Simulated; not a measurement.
# Li2GeSeO6 (element-swapped structure): how the settings move a single-point run, part 2 of 2

Aim: see which settings change the result for Li2GeSeO6 (element-swapped structure), by how much, and at what cost.

Reference level DFT PBE, plane waves, PAW, scalar-relativistic, no spin polarisation. Earlier steps stand in the parts before.

## Step 6: Variant: occupations.method cold, occupations.width 0.001, pseudopotentials.kind nc

input.yaml reads:

```yaml
crystal:
  lattice:
    - [2.438765, 4.224062, 0.0]
    - [-2.438765, 4.224062, 0.0]
    - [0.0, -2.816041, 4.665021]
  atoms:
    - { symbol: Li, position: [0.30167, 0.30167, 0.90501] }
    - { symbol: Li, position: [0.03233, 0.03233, 0.09699] }
    - { symbol: Ge, position: [0.50701, 0.50701, 0.52103] }
    - { symbol: Se, position: [0.82695, 0.82695, 0.48085] }
    - { symbol: O, position: [0.873, 0.617, 0.725] }
    - { symbol: O, position: [0.235, 0.873, 0.725] }
    - { symbol: O, position: [0.617, 0.235, 0.725] }
    - { symbol: O, position: [0.103, 0.455, 0.275] }
    - { symbol: O, position: [0.717, 0.103, 0.275] }
    - { symbol: O, position: [0.455, 0.717, 0.275] }
  symmetry: { tolerance: 0.0003 }
kpoints:
  mp_grid: { grid: [5, 5, 5], shift: [0, 0, 0] }
magnetization:
  spin_polarized: false
scf:
  occupations: { method: cold, width: 0.001 }
hamiltonian:
  pseudopotentials: { kind: nc }
  xc: pbe
basis:
  ecutwfc: 420
output:
  forces: true
  stress: true
  eigenvalues: true
```

Launch:

```bash
> dft run input.yaml --threads 1 --pin off --max-ram 2560MiB --backend cpu --events-out ev --progress --plain --runs-dir out
```

Standard output:

```text
Warning: crystal.lattice misses the space group found at crystal.symmetry.tolerance 3.0e-4 in a digit that the deck types, which is why this is a warning: making the lattice exact moves one of its numbers by a whole unit of that number's last typed decimal, or more. The operation that it misses by the most changes a squared length by the fraction 1.19e-6. The run uses the lattice that is a stretch of the typed one, with no rotation, onto the one that keeps every operation to a double's rounding (on a very oblique basis the stretch itself rounds by more); the deck's lattice vector that moved farthest moved by 1.67e-6 Å. To run the lattice as typed, set crystal.symmetry.tolerance under 1.19e-6, the least fraction by which an operation that the lattice misses changes a squared length (the same key also sets how far an atom may lie from its image, so lowering it can lose operations that the atoms keep only within it), or set crystal.symmetry.detect: false (a key that needs symmetry detection or time reversal refuses this as the deck is read). crystal.lattice made exact, in Å and degrees: [[2.438764166386977, 4.224063443860601, -1.509126528156094e-7], [-2.438764166386977, 4.224063443860601, -1.5091265287907308e-7], [6.069865398124508e-17, -2.8160421292403717, 4.6650211006084445]]. Pasted over the deck's crystal.lattice, beside positions in fractional coordinates, it runs the same cell (given as lengths and angles, that cell in the form's own orientation, a rigid turn of the misfit's size from the one run here, for which a checkpoint.post_process_only pass over this run's state can be refused: where this run relaxes nothing, give such a pass this deck's own crystal.lattice, as typed; behind a relaxation, as crystal.lattice, the state's own cell, identity.cell in its checkpoint.json), and a matrix so pasted ends this notice, except on a very skew basis of the lattice, where the rounding of the pasted numbers themselves can read as a misfit: the cell is then moved again, and that move is told again. The lattice as run is in this notice's lattice.as_run_ang field (Run.prep()["deck_notices"] in Python, the deck_notice line of an events file, deck_notices of dft run --dry-run=json, or deck_notices in record.json in the deck's checkpoint.write directory).
Warning: basis.ecutwfc = 420 eV is below the records' recommended 1240 eV, and the density's cutoff is lower with it unless basis.ecutrho_ratio is high enough to keep the records' density cutoff: compare with a run at a higher cutoff
Warning: RAYON_NUM_THREADS=1 ignored (pool sized by the plan → 1); use --threads N
Engine: dft, aarch64-unknown-linux-gnu
Pseudopotentials: kind: nc
Pseudopotential: Li, nc, valence charge 3, recommended cutoff 1034.032677 eV (normal), Li.nc.paw
Pseudopotential: Ge, nc, valence charge 14, recommended cutoff 1061.244064 eV (normal), Ge.nc.paw
Pseudopotential: Se, nc, valence charge 16, recommended cutoff 1170.089609 eV (normal), Se.nc.paw
Pseudopotential: O, nc, valence charge 6, recommended cutoff 1240 eV (normal), O.nc.paw
Functional definition: PBE
  parameter kappa = 0.804
  parameter beta = 0.06672455060314922
  exchange = pbe_x(kappa = kappa, mu = beta*pi^2/3)
  correlation = pbe_c(beta = beta)
Crystal: 10 atoms, lattice volume = 96.113 Å³
Basis set: ecut = 420 eV, 1881 PW (Γ), exchange–correlation on 72×72×80 points (8 copies of the dense FFT grid, shifted against one another)
Bands: 46, of which v1, the nominal top of the filled ones, is band 36 counted from 1 (35 counted from 0)
Symmetry: 3 space group operations
Space group: R3 (ITA 146), of the structure as read, at distance tolerance 1.4e-3 Å
k-points: 23 of 125 (time reversal used)
Non-local potential: Li, projectors of the file, l = 0: 2, l = 1: 2
Non-local potential: Ge, projectors of the file, l = 0: 2, l = 1: 2, l = 2: 2
Non-local potential: Se, projectors of the file, l = 0: 2, l = 1: 2, l = 2: 2
Non-local potential: O, projectors of the file, l = 0: 2, l = 1: 2, l = 2: 1
Initial density: superposition of atomic densities (chi_scale 0.1, normalization cell, long waves kept (reshape's long-wave potential 0.06 eV rms))
Initial wavefunctions: pseudopotential atomic-orbital guess
Functional: x = pbe(κ = 0.804, μ = 0.2195149727645171), c = pbe(β = 0.06672455060314922)
SCF iter   1: F=—  HF=-8555.563296 eV  |F-HF|=—  |Δ(HF+E_count)|=         —  Δρ=5.86e-1  dr2=8.07e1  ethr=3.10e-3  ⟨swp⟩=5.1  Hψ=4681  notcnv=0  defer=2
preconditioner: auto → Resta (q_TF=auto, 2.600 Å⁻¹)  ε∞=3.6  [insulator: Δε(μ)=1.709 eV  Ē_g=17.760 eV  σ=0.001 eV  W_gap=1.00  n_scr=26 (ndim 8)  ℏωp=28.8 eV  f_vac=0.008  D(μ)=0.00/eV (n_scr^D=0)  ε∞_Penn≈3.6]
SCF iter   2: F=—  HF=-8523.345775 eV  |F-HF|=—  |Δ(HF+E_count)|=    3.22e1  S|Δr|=    0.00e0  Δρ=2.92e-1  dr2=1.82e1  ethr=3.10e-3  ⟨swp⟩=4.2  Hψ=2348  notcnv=0  defer=115
SCF iter   3: F=—  HF=-8513.838915 eV  |F-HF|=—  |Δ(HF+E_count)|=    9.51e0  S|Δr|=    0.00e0  Δρ=2.47e-2  dr2=2.18e-1  ethr=3.10e-3  ⟨swp⟩=4.7  Hψ=2120  notcnv=0
automatic band count: iteration 3 solves 41 bands in place of 46: the levels show a gap, and the empty bands left out lie too high to hold charge; the band table lists the bands solved (type scf.n_extra_bands for more)
SCF iter   4: F=—  HF=-8513.763534 eV  |F-HF|=—  |Δ(HF+E_count)|=   7.54e-2  S|Δr|=    0.00e0  Δρ=6.46e-3  dr2=2.30e-2  ethr=3.03e-4  ⟨swp⟩=2.3  Hψ=1635  notcnv=0  defer=23
SCF iter   5: F=—  HF=-8513.757675 eV  |F-HF|=—  |Δ(HF+E_count)|=   5.86e-3  S|Δr|=    0.00e0  Δρ=1.61e-3  dr2=2.15e-3  ethr=3.20e-5  ⟨swp⟩=2.0  Hψ=1534  notcnv=0  defer=23
SCF iter   6: F=—  HF=-8513.757903 eV  |F-HF|=—  |Δ(HF+E_count)|=   2.29e-4  S|Δr|=    0.00e0  Δρ=1.35e-3  dr2=1.69e-3  ethr=2.98e-6  ⟨swp⟩=3.1  Hψ=1717  notcnv=0  defer=23
SCF iter   7: F=—  HF=-8513.757623 eV  |F-HF|=—  |Δ(HF+E_count)|=   2.81e-4  S|Δr|=    0.00e0  Δρ=2.35e-4  dr2=3.14e-5  ethr=2.34e-6  ⟨swp⟩=2.2  Hψ=1301  notcnv=0  defer=23
SCF iter   8: F=—  HF=-8513.760345 eV  |F-HF|=—  |Δ(HF+E_count)|=   2.72e-3  S|Δr|=    0.00e0  Δρ=5.89e-5  dr2=2.21e-6  ethr=4.36e-8  ⟨swp⟩=2.3  Hψ=1587  notcnv=0  defer=23
SCF iter   9: F=—  HF=-8513.760346 eV  |F-HF|=—  |Δ(HF+E_count)|=   1.09e-6  S|Δr|=    0.00e0  Δρ=1.18e-5  dr2=1.30e-7  ethr=3.07e-9  ⟨swp⟩=2.1  Hψ=1464  notcnv=0  defer=23
SCF iter  10: F=-8513.760347 eV  HF=-8513.760347 eV  |F-HF|=9.89e-9  |Δ(HF+E_count)|=   2.08e-7  S|Δr|=    0.00e0  Δρ=2.90e-6  dr2=7.87e-9  ethr=1.39e-10  ⟨swp⟩=10.0  Hψ=4090  notcnv=0
SCF 1 converged in 10 iterations: F = -8513.760347 eV  dr2 = 7.87e-9
SCF converged after 10 iterations
Stability not checked: this state was not tested for a lower state beside it, because cold or Methfessel-Paxton smearing, or corrected tetrahedra, fill the levels in a way that the test cannot read (fill_not_monotonic; see scf.lower_state_search)
Free energy (F): -8513.760347 eV
Harris-Foulkes:  -8513.760347 eV  (|F-HF|=9.89e-9)
Internal energy: -8513.760347 eV  (E = F + TS)
E sigma→0 (E₀):  -8513.760347 eV
Fermi energy:    8.425312 eV
Step filling:    the computed levels leave a gap of 1.0558 eV = 1055.8 smearing widths at the electron count; against every level under it full and every level over it empty, smearing changes F+E_penalty+E_count by +0.00e0 meV and its σ→0 estimate by +0.00e0 meV
--- Per-component energies (eV) ---
  E_band       = -687.153148
  E_kinetic    = 5159.217515
  E_local      = -7143.621834  (includes V_loc(G=0)·N_el)
  E_nonlocal   = -2012.920809
  E_hartree    = 2485.211187
  E_xc         = -2006.843312
  E_vxc        = -1660.249590  (∫ρ·V_xc dr)
  E_ewald      = -4994.803093
  E_smearing   = -0.000000  (= −TS)
  E_closure    = 0.000000  (closes the sum)
  Σ components = -8513.760347   (vs F -8513.760347, Δ=0.00e0)
--- Forces (eV/Å), atoms counted from 1 ---
  atom   1  Li     0.00000000    -0.00000001    -0.35787149
  atom   2  Li    -0.00000000     0.00000000     0.05781745
  atom   3  Ge     0.00000000     0.00000003     0.87732408
  atom   4  Se    -0.00000000    -0.00000002    -0.58566439
  atom   5  O      1.34486930     0.37447566     1.84360541
  atom   6  O     -0.99674003     0.97745325     1.84360539
  atom   7  O     -0.34812927    -1.35192871     1.84360547
  atom   8  O     -0.40938835    -1.41617515    -1.84088955
  atom   9  O      1.43113778     0.35354677    -1.84088961
  atom  10  O     -1.02174943     1.06262819    -1.84088963
  max |Σ_I F_I| component: 2.47e-4 eV/Å
--- Stress (GPa, compression-positive) ---
       19.855945       0.000000      -0.000000
       -0.000000      19.855945       0.000000
       -0.000000       0.000000      23.095802
  P = ⅓ Tr σ = 20.9359 GPa (209.359 kbar)
--- Band table (eV; the first three rows and the last of 23) ---
  k-point 0: bands = ["-38.7016", "-38.7016", "-38.6454", "-38.4275", "-38.4275", "-34.3425", "-34.2104", "-16.9386", "-16.9386", "-16.4887", "-16.3655", "-16.3655", "-15.4888", "-12.5325", "-12.3362", "-12.3362", "-11.2069", "-11.2069", "-6.8134", "-0.3998", "0.6369", "0.9849", "0.9849", "3.0191", "3.0191", "5.2474", "5.6373", "6.7303", "6.7303", "6.9870", "6.9870", "7.5391", "7.5391", "7.5995", "7.7106", "7.7106", "8.9525", "12.9569", "13.1304", "13.9890", "13.9890"]
  k-point 1: bands = ["-38.6386", "-38.6386", "-38.3633", "-38.3498", "-38.2719", "-34.3216", "-34.2101", "-16.8945", "-16.8846", "-16.3327", "-16.3205", "-16.2376", "-15.4553", "-12.5936", "-12.3454", "-12.3406", "-11.1986", "-11.1933", "-6.7894", "-0.2584", "0.7109", "1.0395", "1.0904", "3.0753", "3.1665", "5.2291", "5.6388", "6.2855", "6.3179", "7.0404", "7.0766", "7.1206", "7.4222", "7.4590", "7.7988", "7.8415", "9.3198", "12.8300", "13.3410", "13.9925", "14.2013"]
  k-point 2: bands = ["-38.8562", "-38.8539", "-38.5904", "-38.5850", "-38.2294", "-34.3660", "-34.2068", "-17.0295", "-17.0180", "-16.4241", "-16.4134", "-16.2211", "-15.4178", "-12.6900", "-12.3692", "-12.3618", "-11.1993", "-11.1967", "-6.7562", "-0.0358", "0.7967", "1.1684", "1.1985", "3.1301", "3.1833", "5.1708", "5.6865", "6.1688", "6.2025", "6.2299", "6.7648", "6.8292", "7.4214", "7.4299", "7.7815", "7.8153", "9.5022", "12.8115", "13.4906", "14.3150", "14.4622"]
  k-point 22: bands = ["-38.9176", "-38.8166", "-38.7111", "-38.4262", "-38.2010", "-34.3427", "-34.2239", "-17.1101", "-16.8636", "-16.5840", "-16.4637", "-16.2330", "-14.7117", "-13.6035", "-12.6803", "-12.0258", "-11.6810", "-11.0265", "-5.8276", "-0.6172", "0.7962", "1.3142", "1.5685", "3.5242", "3.6765", "4.3566", "4.7562", "6.0326", "6.2690", "6.6054", "6.9633", "7.1035", "7.3429", "7.5962", "7.7031", "7.8082", "9.6885", "13.2678", "13.5622", "14.0324", "14.5321"]
```

It took 19 s on 1 thread of Arm Neoverse N1, shared host; peak memory 0.27 GiB.

A change of potentials puts the total energy on another scale; the pressure goes from 4.4 to 20.9 GPa, the gap on the mesh goes from 2.32 to 1.06 eV and the largest force goes from 1.67 to 2.36 eV/Å. The smearing changed too. The cutoff is far under what these potentials recommend, so these values carry a basis error that can be large.

## Step 7: All runs together

The summary covers parts 1 to 2.

| run | ending | energy change | pressure (GPa) | gap (eV) | force (eV/Å) | cycles | time |
| --- | --- | --- | --- | --- | --- | --- | --- |
| reference | converged | 0 | 4.4 | 2.32 | 1.67 | 7 | 17 s |
| 1: eigensolver.kind davidson, basis.precision f64 | converged | 0.0 meV/atom | 4.4 | 2.32 | 1.67 | 7 | 30 s |
| 2: n_extra_bands 1 | converged | 0.0 meV/atom | 4.4 | 2.32 | 1.67 | 7 | 15 s |
| 3: symmetry.detect false, mp_grid.shift [0.5, 0.5, 0.5], tolerance left out | converged | 0.0 meV/atom | 4.4 | 2.42 | 1.67 | 7 | 52 s |
| 4: occupations.method cold, occupations.width 0.001, pseudopotentials.kind nc | converged | not comparable | 20.9 | 1.06 | 2.36 | 10 | 19 s |

Times don't compare one to one where runs were asked for different outputs or read a saved state (see the inputs); cycles may leave out searches for a lower state.

Residual by cycle in the longest SCF loop of each run; runs are numbered as in the table. The quantity is the density residual dr2, in eV.

| cycle | reference | run 1 | run 2 | run 3 | run 4 |
| --- | --- | --- | --- | --- | --- |
| 1 | 0.00549 | 0.0054 | 0.00553 | 0.00548 | 80.7 |
| 2 | 9.5e-4 | 9.6e-4 | 0.00105 | 9.5e-4 | 18.2 |
| 3 | 2.2e-4 | 2.3e-4 | 2.4e-4 | 2.2e-4 | 0.218 |
| 4 | 2.4e-5 | 3.2e-5 | 1.5e-5 | 2.5e-5 | 0.023 |
| 5 | 3.5e-6 | 3.9e-6 | 5.6e-6 | 3.5e-6 | 0.00215 |
| 6 | 4.2e-7 | 4.8e-7 | 4.1e-7 | 4.1e-7 | 0.00169 |
| 7 | 4.9e-8 | 9.8e-8 | 8.9e-8 | 4.8e-8 | 3.1e-5 |
| 8 | - | - | - | - | 2.2e-6 |
| 9 | - | - | - | - | 1.3e-7 |
| 10 | - | - | - | - | 7.9e-9 |

**Reading.** Of the converged runs whose energies compare with the reference's, none moves it noticeably. Run 4 ran under the cutoff that the potentials recommend, as the log warns, so basis error is mixed into its values, and swamps them where the cutoff is far short.

The reference has limits of its own: the cell is far from equilibrium (4 GPa, forces up to 1.7 eV/Å), so its values aren't those of the relaxed material; the structure is made up and not relaxed.

The gaps are Kohn-Sham values of a semilocal functional, not quasiparticle or optical gaps. Such gaps usually fall short of the measured ones.
